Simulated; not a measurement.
# TlF: a response run at many settings

This session takes TlF and sets out to test how the response depends on the settings, sound and unsound.

Method: DFT PBE, scalar-relativistic, plane waves, PAW.

### Step 1. Starting point

Symmetry: F-43m, No. 216, cubic system. The conventional cell has a = 6.241 Å, b = 6.241 Å, c = 6.241 Å, α = 90.00°, β = 90.00°, γ = 90.00°. Tl (site symmetry -43m) has 4 F at 2.70 Å as nearest neighbours. Around F (site symmetry -43m) lie 4 Tl at 2.70 Å.

Structure file:

```cif
data_structure
_symmetry_space_group_name_H-M 'P 1'
_symmetry_Int_Tables_number 1
_cell_length_a 4.4131
_cell_length_b 4.4131
_cell_length_c 4.4131
_cell_angle_alpha 60.000
_cell_angle_beta 60.000
_cell_angle_gamma 60.000
_cell_volume 60.77
loop_
_atom_site_label
_atom_site_type_symbol
_atom_site_fract_x
_atom_site_fract_y
_atom_site_fract_z
_atom_site_occupancy
Tl1 Tl 0.00000 0.00000 0.00000 1
F1 F 0.25000 0.25000 0.25000 1
```

The cell was made up by rule, so the compound may not exist in this form.

The cell is the ideal cubic zincblende prototype; whether it is the stable structure of this composition wasn't checked.

### Step 2. The reference run: elastic constants

input.yaml reads:

```yaml
crystal:
  lattice:
    - [0.0, 3.1205, 3.1205]
    - [3.1205, 0.0, 3.1205]
    - [3.1205, 3.1205, 0.0]
  atoms:
    - { symbol: Tl, position: [0.0, 0.0, 0.0] }
    - { symbol: F, position: [0.25, 0.25, 0.25] }
basis:
  ecutwfc: 420
kpoints:
  mp_grid: { grid: [6, 6, 6] }
hamiltonian:
  xc: pbe
scf:
  occupations: { method: fixed }
output:
  forces: true
  stress: true
  eigenvalues: true
elastic:
  mode: relaxed_ion
  stencil: two_point
```

The run is started by

```
> dft run input.yaml --threads 1 --pin off --max-ram 1228MiB --backend cpu --events-out ev --progress --plain --runs-dir out
```

The log of the run, shortened:

```text
Warning: RAYON_NUM_THREADS=1 ignored (pool sized by the plan → 1); use --threads N
[...]
Pseudopotentials: kind: paw
Pseudopotential: Tl, paw, valence charge 13, recommended cutoff 420 eV (normal), Tl.paw
Pseudopotential: F, paw, valence charge 7, recommended cutoff 420 eV (normal), F.paw
Functional definition: PBE
[...]
Crystal: 2 atoms, lattice volume = 60.772 Å³
Basis set: ecut = 420 eV, 1243 PW (Γ), exchange–correlation on 60×60×60 points (8 copies of the dense FFT grid, shifted against one another)
Bands: 14, of which v1, the nominal top of the filled ones, is band 10 counted from 1 (9 counted from 0)
Symmetry: 24 space group operations
Space group: F-43m (ITA 216), of the structure as read, at distance tolerance 3.9e-5 Å
k-points: 16 of 216 (time reversal used)
[...]
SCF iter   1: F=—  HF=-12253.091449 eV  |F-HF|=—  |Δ(HF+E_count)|=         —  Δρ=7.02e-4  dr2=1.82e-4  ethr=1.77e-3  ⟨swp⟩=4.0  Hψ=989  notcnv=0  defer=22
[...]
relax step   1: F+E_penalty+E_count = -12253.09128822 eV  Δ(F+E_penalty+E_count) = +0.000e0 eV  max|allowed force component| = 1.006e-3 eV/Å  Δτ_max = 0.0000 Å  (10 SCF iters, accepted)
[...]
relax step   1: F+E_penalty+E_count = -12253.09128822 eV  Δ(F+E_penalty+E_count) = +0.000e0 eV  max|allowed force component| = 1.006e-3 eV/Å  Δτ_max = 0.0000 Å  (9 SCF iters, accepted)
[...]
        16.496     20.411     16.496     -0.000      0.000      0.000
        16.496     16.496     20.411     -0.000      0.000      0.000
        -0.000     -0.000     -0.000      1.551     -0.000     -0.000
        -0.000     -0.000      0.000      0.000      1.551     -0.000
        -0.000      0.000     -0.000      0.000     -0.000      1.551
  reference stress σ⁰ (GPa):      0.774      0.774      0.774      0.000     -0.000     -0.000
  C* (energy form; C + prestress term) asymmetry max|C*_kj − C*_jk| = 3.553e-15 GPa — a small one proves nothing (zero by symmetry where the batch's group is 432, −43m or m−3m); a large one is finite-difference/SCF noise where every solve meets its electron count
  moduli (Voigt/Reuss/Hill, GPa): K = 17.80/17.80/17.80   G = 1.71/1.69/1.70   E = 4.95   ν = 0.454
  mechanically stable: yes (min eigenvalue of sym C = 1.55 GPa)
  strain η (Voigt 11):  stress-route row diagonal C_11 = 20.41 GPa, energy-path curvature d²(F+E_count+ΔE)/dδ²/Ω₀ = 20.21 GPa
         δ    σ_11 (GPa)             F (eV)   n_scf  n_hpsi   n_pw
    -2.000e-3       0.7331      -12253.0918633       7    7595   1243   relax 0 steps, max|allowed force component| 1.04e-16 eV/Å
     2.000e-3       0.8147      -12253.0907268       7    7699   1243   relax 0 steps, max|allowed force component| 1.11e-16 eV/Å
  strain η (Voigt 23):  stress-route row diagonal C_44 = 1.55 GPa, energy-path curvature d²(F+E_count+ΔE)/dδ²/Ω₀ = 1.37 GPa
         δ    σ_23 (GPa)             F (eV)   n_scf  n_hpsi   n_pw
    -2.000e-3      -0.0031      -12253.0912888       9   12304   1243   relax 3 steps, max|allowed force component| 7.14e-8 eV/Å
     2.000e-3       0.0031      -12253.0912888       9   12270   1243   relax 2 steps, max|allowed force component| 2.62e-7 eV/Å
```

Wall time 52 s (1 thread of an Arm CPU, shared host); peak memory 0.35 GiB.

The cell stands under -0.8 GPa, so these are stress–strain coefficients at that pressure.

What follows for a polycrystal (Hill averages; density 6.104 g/cm³):

| quantity | value |
| --- | --- |
| bulk modulus B | 17.8 GPa |
| shear modulus G | 1.7 GPa |
| B/G | 10.45 |
| universal anisotropy index | 0.07 |
| sound speeds v_l, v_t | 1813, 528 m/s |
| Debye temperature Θ | 57 K |

Young's modulus by Cartesian direction:

```
direction  E (GPa)
(1, 0, 0)        6
(0, 1, 0)        6
(0, 0, 1)        6
(1, 1, 0)        5
(1, 0, 1)        5
(0, 1, 1)        5
(1, 1, 1)        5
```

### Step 3. Trial: cutoff 250 eV

input.yaml: that of step 2 with these lines changed.

```diff
@@ -9,3 +9,3 @@
 basis:
-  ecutwfc: 420
+  ecutwfc: 250
 kpoints:
```

The run is started by

```
> dft run input.yaml --threads 1 --pin off --max-ram 1228MiB --backend cpu --events-out ev --progress --plain --runs-dir out
```

The log of the run, shortened:

```text
Warning: basis.ecutwfc = 250 eV is below the records' recommended 420 eV, and the density's cutoff is lower with it unless basis.ecutrho_ratio is high enough to keep the records' density cutoff: compare with a run at a higher cutoff
Warning: RAYON_NUM_THREADS=1 ignored (pool sized by the plan → 1); use --threads N
[...]
Pseudopotentials: kind: paw
Pseudopotential: Tl, paw, valence charge 13, recommended cutoff 420 eV (normal), Tl.paw
Pseudopotential: F, paw, valence charge 7, recommended cutoff 420 eV (normal), F.paw
Functional definition: PBE
[...]
Crystal: 2 atoms, lattice volume = 60.772 Å³
Basis set: ecut = 250 eV, 537 PW (Γ), exchange–correlation on 48×48×48 points (8 copies of the dense FFT grid, shifted against one another)
Bands: 14, of which v1, the nominal top of the filled ones, is band 10 counted from 1 (9 counted from 0)
Symmetry: 24 space group operations
Space group: F-43m (ITA 216), of the structure as read, at distance tolerance 3.9e-5 Å
k-points: 16 of 216 (time reversal used)
[...]
  moduli (Voigt/Reuss/Hill, GPa): K = 23.76/23.76/23.76   G = 4.49/2.47/3.48   E = 9.96   ν = 0.430
  mechanically stable: yes (min eigenvalue of sym C = 2.55 GPa)
  strain η (Voigt 11):  stress-route row diagonal C_11 = 25.45 GPa, energy-path curvature d²(F+E_count+ΔE)/dδ²/Ω₀ = 20.96 GPa
         δ    σ_11 (GPa)             F (eV)   n_scf  n_hpsi   n_pw
    -2.000e-3       0.0316      -12249.5370806       7    7157    556   relax 0 steps, max|allowed force component| 1.11e-16 eV/Å
     2.000e-3       0.1334      -12249.5594622       8    8202    560   relax 0 steps, max|allowed force component| 9.71e-17 eV/Å
  strain η (Voigt 23):  stress-route row diagonal C_44 = 6.63 GPa, energy-path curvature d²(F+E_count+ΔE)/dδ²/Ω₀ = 94.95 GPa
         δ    σ_23 (GPa)             F (eV)   n_scf  n_hpsi   n_pw
    -2.000e-3      -0.0133      -12249.5520327       9   11991    560   relax 3 steps, max|allowed force component| 4.57e-5 eV/Å
     2.000e-3       0.0133      -12249.5520327       9   11971    560   relax 2 steps, max|allowed force component| 7.16e-8 eV/Å
```

Wall time 23 s (1 thread of an Arm CPU, shared host); peak memory 0.3 GiB.

### Step 4. The same with cutoff 600 eV

input.yaml: that of step 3 with these lines changed.

```diff
@@ -9,3 +9,3 @@
 basis:
-  ecutwfc: 250
+  ecutwfc: 600
 kpoints:
```

The run is started by

```
> dft run input.yaml --threads 1 --pin off --max-ram 1228MiB --backend cpu --events-out ev --progress --plain --runs-dir out
```

The log of the run, shortened:

```text
[...]
SCF converged after 10 iterations
Free energy (F): -12253.097973 eV
[...]
E sigma→0 (E₀):  -12253.097973 eV
Fermi energy:    1.974475 eV
[...]
--- Forces (eV/Å), atoms counted from 1 ---
  atom   1  Tl    -0.00000000     0.00000000    -0.00000000
  atom   2  F      0.00000000    -0.00000000     0.00000000
[...]
--- Stress (GPa, compression-positive) ---
       -0.773601       0.000000       0.000000
       -0.000000      -0.773601      -0.000000
        0.000000      -0.000000      -0.773601
  P = ⅓ Tr σ = -0.7736 GPa (-7.736 kbar)
--- Band table (eV; the first three rows and the last of 16) ---
  k-point 0: bands = ["-18.2734", "-7.1325", "-7.1325", "-7.1325", "-7.0609", "-7.0609", "-1.6805", "0.2921", "0.2921", "0.2921", "9.3714", "9.3714", "9.3714", "11.3718"]
[...]
  moduli (Voigt/Reuss/Hill, GPa): K = 17.85/17.85/17.85   G = 1.70/1.68/1.69   E = 4.92   ν = 0.454
  mechanically stable: yes (min eigenvalue of sym C = 1.54 GPa)
  strain η (Voigt 11):  stress-route row diagonal C_11 = 20.44 GPa, energy-path curvature d²(F+E_count+ΔE)/dδ²/Ω₀ = 20.43 GPa
         δ    σ_11 (GPa)             F (eV)   n_scf  n_hpsi   n_pw
    -2.000e-3       0.7327      -12253.0985452       8    9134   2069   relax 0 steps, max|allowed force component| 1.11e-16 eV/Å
     2.000e-3       0.8144      -12253.0973695       5    6346   2085   relax 0 steps, max|allowed force component| 1.11e-16 eV/Å
  strain η (Voigt 23):  stress-route row diagonal C_44 = 1.54 GPa, energy-path curvature d²(F+E_count+ΔE)/dδ²/Ω₀ = 1.15 GPa
         δ    σ_23 (GPa)             F (eV)   n_scf  n_hpsi   n_pw
    -2.000e-3      -0.0031      -12253.0979718       7    9938   2085   relax 3 steps, max|allowed force component| 1.65e-7 eV/Å
     2.000e-3       0.0031      -12253.0979718       6    9828   2085   relax 2 steps, max|allowed force component| 4.56e-7 eV/Å
```

It took 79 s on 1 thread of an Arm CPU, shared host; peak memory 0.4 GiB.

### Step 5. The same with k mesh 4×4×4

input.yaml: that of step 4 with these lines changed.

```diff
@@ -9,5 +9,5 @@
 basis:
-  ecutwfc: 600
+  ecutwfc: 420
 kpoints:
-  mp_grid: { grid: [6, 6, 6] }
+  mp_grid: { grid: [4, 4, 4] }
 hamiltonian:
```

The run is started by

```
> dft run input.yaml --threads 1 --pin off --max-ram 1228MiB --backend cpu --events-out ev --progress --plain --runs-dir out
```

The log of the run, shortened:

```text
[...]
SCF converged after 9 iterations
Free energy (F): -12253.091398 eV
[...]
E sigma→0 (E₀):  -12253.091398 eV
Fermi energy:    1.975248 eV
[...]
--- Forces (eV/Å), atoms counted from 1 ---
  atom   1  Tl    -0.00000000     0.00000000     0.00000000
  atom   2  F      0.00000000    -0.00000000    -0.00000000
[...]
--- Stress (GPa, compression-positive) ---
       -0.768539      -0.000000       0.000000
        0.000000      -0.768539      -0.000000
        0.000000      -0.000000      -0.768539
  P = ⅓ Tr σ = -0.7685 GPa (-7.685 kbar)
--- Band table (eV; the first three rows and the last of 8) ---
  k-point 0: bands = ["-18.2750", "-7.1311", "-7.1311", "-7.1311", "-7.0594", "-7.0594", "-1.6806", "0.2913", "0.2913", "0.2913", "9.3716", "9.3716", "9.3716", "11.3724"]
[...]
  moduli (Voigt/Reuss/Hill, GPa): K = 17.59/17.59/17.59   G = 1.55/1.51/1.53   E = 4.47   ν = 0.458
  mechanically stable: yes (min eigenvalue of sym C = 1.35 GPa)
  strain η (Voigt 11):  stress-route row diagonal C_11 = 20.08 GPa, energy-path curvature d²(F+E_count+ΔE)/dδ²/Ω₀ = 22.37 GPa
         δ    σ_11 (GPa)             F (eV)   n_scf  n_hpsi   n_pw
    -2.000e-3       0.7296      -12253.0916753       7    3218   1243   relax 0 steps, max|allowed force component| 1.11e-16 eV/Å
     2.000e-3       0.8099      -12253.0906612       7    3200   1243   relax 0 steps, max|allowed force component| 1.11e-16 eV/Å
  strain η (Voigt 23):  stress-route row diagonal C_44 = 1.35 GPa, energy-path curvature d²(F+E_count+ΔE)/dδ²/Ω₀ = 2.25 GPa
         δ    σ_23 (GPa)             F (eV)   n_scf  n_hpsi   n_pw
    -2.000e-3      -0.0027      -12253.0911993       9    4824   1243   relax 3 steps, max|allowed force component| 6.28e-8 eV/Å
     2.000e-3       0.0027      -12253.0911993       9    4826   1243   relax 2 steps, max|allowed force component| 2.65e-7 eV/Å
```

It took 22 s on 1 thread of an Arm CPU, shared host; peak memory 0.31 GiB.

### Step 6. Trial: cutoff 300 eV

input.yaml: that of step 5 with these lines changed.

```diff
@@ -9,5 +9,5 @@
 basis:
-  ecutwfc: 420
+  ecutwfc: 300
 kpoints:
-  mp_grid: { grid: [4, 4, 4] }
+  mp_grid: { grid: [6, 6, 6] }
 hamiltonian:
```

The run is started by

```
> dft run input.yaml --threads 1 --pin off --max-ram 1228MiB --backend cpu --events-out ev --progress --plain --runs-dir out
```

The log of the run, shortened:

```text
Warning: basis.ecutwfc = 300 eV is below the records' recommended 420 eV, and the density's cutoff is lower with it unless basis.ecutrho_ratio is high enough to keep the records' density cutoff: compare with a run at a higher cutoff
Warning: RAYON_NUM_THREADS=1 ignored (pool sized by the plan → 1); use --threads N
[...]
Pseudopotentials: kind: paw
Pseudopotential: Tl, paw, valence charge 13, recommended cutoff 420 eV (normal), Tl.paw
Pseudopotential: F, paw, valence charge 7, recommended cutoff 420 eV (normal), F.paw
Functional definition: PBE
[...]
Crystal: 2 atoms, lattice volume = 60.772 Å³
Basis set: ecut = 300 eV, 725 PW (Γ), exchange–correlation on 50×50×50 points (8 copies of the dense FFT grid, shifted against one another)
Bands: 14, of which v1, the nominal top of the filled ones, is band 10 counted from 1 (9 counted from 0)
Symmetry: 24 space group operations
Space group: F-43m (ITA 216), of the structure as read, at distance tolerance 3.9e-5 Å
k-points: 16 of 216 (time reversal used)
[...]
  moduli (Voigt/Reuss/Hill, GPa): K = 21.95/21.95/21.95   G = 2.47/2.40/2.44   E = 7.05   ν = 0.446
  mechanically stable: yes (min eigenvalue of sym C = 2.79 GPa)
  strain η (Voigt 11):  stress-route row diagonal C_11 = 24.60 GPa, energy-path curvature d²(F+E_count+ΔE)/dδ²/Ω₀ = 93.96 GPa
         δ    σ_11 (GPa)             F (eV)   n_scf  n_hpsi   n_pw
    -2.000e-3       0.9535      -12252.3976239       8    7859    725   relax 0 steps, max|allowed force component| 1.11e-16 eV/Å
     2.000e-3       1.0519      -12252.3953298       7    7518    745   relax 0 steps, max|allowed force component| 1.11e-16 eV/Å
  strain η (Voigt 23):  stress-route row diagonal C_44 = 2.79 GPa, energy-path curvature d²(F+E_count+ΔE)/dδ²/Ω₀ = 95.49 GPa
         δ    σ_23 (GPa)             F (eV)   n_scf  n_hpsi   n_pw
    -2.000e-3      -0.0056      -12252.3962242      10   13443    733   relax 3 steps, max|allowed force component| 7.55e-8 eV/Å
     2.000e-3       0.0056      -12252.3962242      10   13228    733   relax 2 steps, max|allowed force component| 6.57e-7 eV/Å
```

It took 34 s on 1 thread of an Arm CPU, shared host; peak memory 0.31 GiB.

### Step 7. Changed: cutoff 350 eV

input.yaml: that of step 6 with these lines changed.

```diff
@@ -9,3 +9,3 @@
 basis:
-  ecutwfc: 300
+  ecutwfc: 350
 kpoints:
```

The run is started by

```
> dft run input.yaml --threads 1 --pin off --max-ram 1228MiB --backend cpu --events-out ev --progress --plain --runs-dir out
```

The log of the run, shortened:

```text
[...]
SCF converged after 9 iterations
Free energy (F): -12252.975580 eV
[...]
E sigma→0 (E₀):  -12252.975580 eV
Fermi energy:    1.968749 eV
[...]
--- Forces (eV/Å), atoms counted from 1 ---
  atom   1  Tl    -0.00000000     0.00000000    -0.00000000
  atom   2  F      0.00000000    -0.00000000     0.00000000
[...]
--- Stress (GPa, compression-positive) ---
       -0.832291      -0.000000       0.000000
        0.000000      -0.832291      -0.000000
        0.000000      -0.000000      -0.832291
  P = ⅓ Tr σ = -0.8323 GPa (-8.323 kbar)
--- Band table (eV; the first three rows and the last of 16) ---
  k-point 0: bands = ["-18.3005", "-7.1340", "-7.1340", "-7.1340", "-7.0625", "-7.0625", "-1.6837", "0.2888", "0.2888", "0.2888", "9.3709", "9.3709", "9.3709", "11.3662"]
[...]
  moduli (Voigt/Reuss/Hill, GPa): K = 17.66/17.66/17.66   G = 1.82/1.80/1.81   E = 5.25   ν = 0.450
  mechanically stable: yes (min eigenvalue of sym C = 1.65 GPa)
  strain η (Voigt 11):  stress-route row diagonal C_11 = 20.43 GPa, energy-path curvature d²(F+E_count+ΔE)/dδ²/Ω₀ = 24.82 GPa
         δ    σ_11 (GPa)             F (eV)   n_scf  n_hpsi   n_pw
    -2.000e-3       0.7927      -12252.9772512       7    7636    934   relax 0 steps, max|allowed force component| 1.11e-16 eV/Å
     2.000e-3       0.8744      -12252.9747181       8    8016    934   relax 0 steps, max|allowed force component| 1.04e-16 eV/Å
  strain η (Voigt 23):  stress-route row diagonal C_44 = 1.65 GPa, energy-path curvature d²(F+E_count+ΔE)/dδ²/Ω₀ = 6.67 GPa
         δ    σ_23 (GPa)             F (eV)   n_scf  n_hpsi   n_pw
    -2.000e-3      -0.0033      -12252.9760251      10   12848    934   relax 3 steps, max|allowed force component| 3.34e-8 eV/Å
     2.000e-3       0.0033      -12252.9760251      10   12865    934   relax 2 steps, max|allowed force component| 8.65e-8 eV/Å
```

It took 38 s on 1 thread of an Arm CPU, shared host; peak memory 0.33 GiB.

### Step 8. The same with occupations cold, width 0.3 eV

input.yaml: that of step 7 with these lines changed.

```diff
@@ -9,3 +9,3 @@
 basis:
-  ecutwfc: 350
+  ecutwfc: 420
 kpoints:
@@ -15,3 +15,3 @@
 scf:
-  occupations: { method: fixed }
+  occupations: { method: cold, width: 0.3 }
 output:
```

The run is started by

```
> dft run input.yaml --threads 1 --pin off --max-ram 1228MiB --backend cpu --events-out ev --progress --plain --runs-dir out
```

The log of the run, shortened:

```text
Warning: RAYON_NUM_THREADS=1 ignored (pool sized by the plan → 1); use --threads N
[...]
Pseudopotentials: kind: paw
Pseudopotential: Tl, paw, valence charge 13, recommended cutoff 420 eV (normal), Tl.paw
Pseudopotential: F, paw, valence charge 7, recommended cutoff 420 eV (normal), F.paw
Functional definition: PBE
[...]
Crystal: 2 atoms, lattice volume = 60.772 Å³
Basis set: ecut = 420 eV, 1243 PW (Γ), exchange–correlation on 60×60×60 points (8 copies of the dense FFT grid, shifted against one another)
Bands: 14, of which v1, the nominal top of the filled ones, is band 10 counted from 1 (9 counted from 0)
Symmetry: 24 space group operations
Space group: F-43m (ITA 216), of the structure as read, at distance tolerance 3.9e-5 Å
k-points: 16 of 216 (time reversal used)
[...]
  moduli (Voigt/Reuss/Hill, GPa): K = 17.80/17.80/17.80   G = 1.71/1.69/1.70   E = 4.95   ν = 0.454
  mechanically stable: yes (min eigenvalue of sym C = 1.55 GPa)
  strain η (Voigt 11):  stress-route row diagonal C_11 = 20.41 GPa, energy-path curvature d²(F+E_count+ΔE)/dδ²/Ω₀ = 20.21 GPa
         δ    σ_11 (GPa)             F (eV)   n_scf  n_hpsi   n_pw
    -2.000e-3       0.7331      -12253.0918633       7    7857   1243   relax 0 steps, max|allowed force component| 1.11e-16 eV/Å
     2.000e-3       0.8147      -12253.0907268       7    7994   1243   relax 0 steps, max|allowed force component| 1.11e-16 eV/Å
  strain η (Voigt 23):  stress-route row diagonal C_44 = 1.55 GPa, energy-path curvature d²(F+E_count+ΔE)/dδ²/Ω₀ = 1.37 GPa
         δ    σ_23 (GPa)             F (eV)   n_scf  n_hpsi   n_pw
    -2.000e-3      -0.0031      -12253.0912888       9   12833   1243   relax 3 steps, max|allowed force component| 7.70e-8 eV/Å
     2.000e-3       0.0031      -12253.0912888       9   12830   1243   relax 2 steps, max|allowed force component| 3.43e-7 eV/Å
```

Wall time 55 s (1 thread of an Arm CPU, shared host); peak memory 0.36 GiB.

### Step 9. Cost and shift, setting by setting

The elastic coefficients (GPa), the largest shift from the reference and the CPU time:

| setting | C11 | C12 | C44 | largest shift (GPa) | CPU time |
| --- | --- | --- | --- | --- | --- |
| reference settings | 20.4 | 16.5 | 1.6 | 0 | 52 s |
| cutoff 250 eV | 25.4 | 22.9 | 6.6 | 6.4 | 23 s |
| cutoff 600 eV | 20.4 | 16.6 | 1.5 | 0.1 | 80 s |
| k mesh 4×4×4 | 20.1 | 16.4 | 1.4 | 0.3 | 22 s |
| cutoff 300 eV | 24.6 | 20.6 | 2.8 | 4.2 | 34 s |
| cutoff 350 eV | 20.4 | 16.3 | 1.6 | 0.2 | 39 s |
| occupations cold, width 0.3 eV | 20.4 | 16.5 | 1.6 | 0.0 | 55 s |

### Step 10. Results

| quantity | value |
| --- | --- |
| C11, C12, C44 (relaxed-ion) | 20, 16, 2 GPa |
| B, G, E (Hill) (relaxed-ion) | 18, 2, 5 GPa |
| Poisson ratio (relaxed-ion) | 0.45 |
| Debye temperature | 57 K |
| settings tried | 6 |
| without a result | 0 |
| largest shift | 6.4 GPa (cutoff 250 eV) |

**Reading.** The tensor is positive definite (least eigenvalue 2 GPa), so the crystal resists every homogeneous strain. The setting that moves the result most is this one: cutoff 250 eV, by 6.4 GPa. Finer settings test the reference itself: cutoff 600 eV shifts it by 0.1 GPa. Spin-orbit coupling is left out, which matters for the bands of Tl. In some runs cutoff or mesh lie under the advised values, so their numbers carry a basis error.
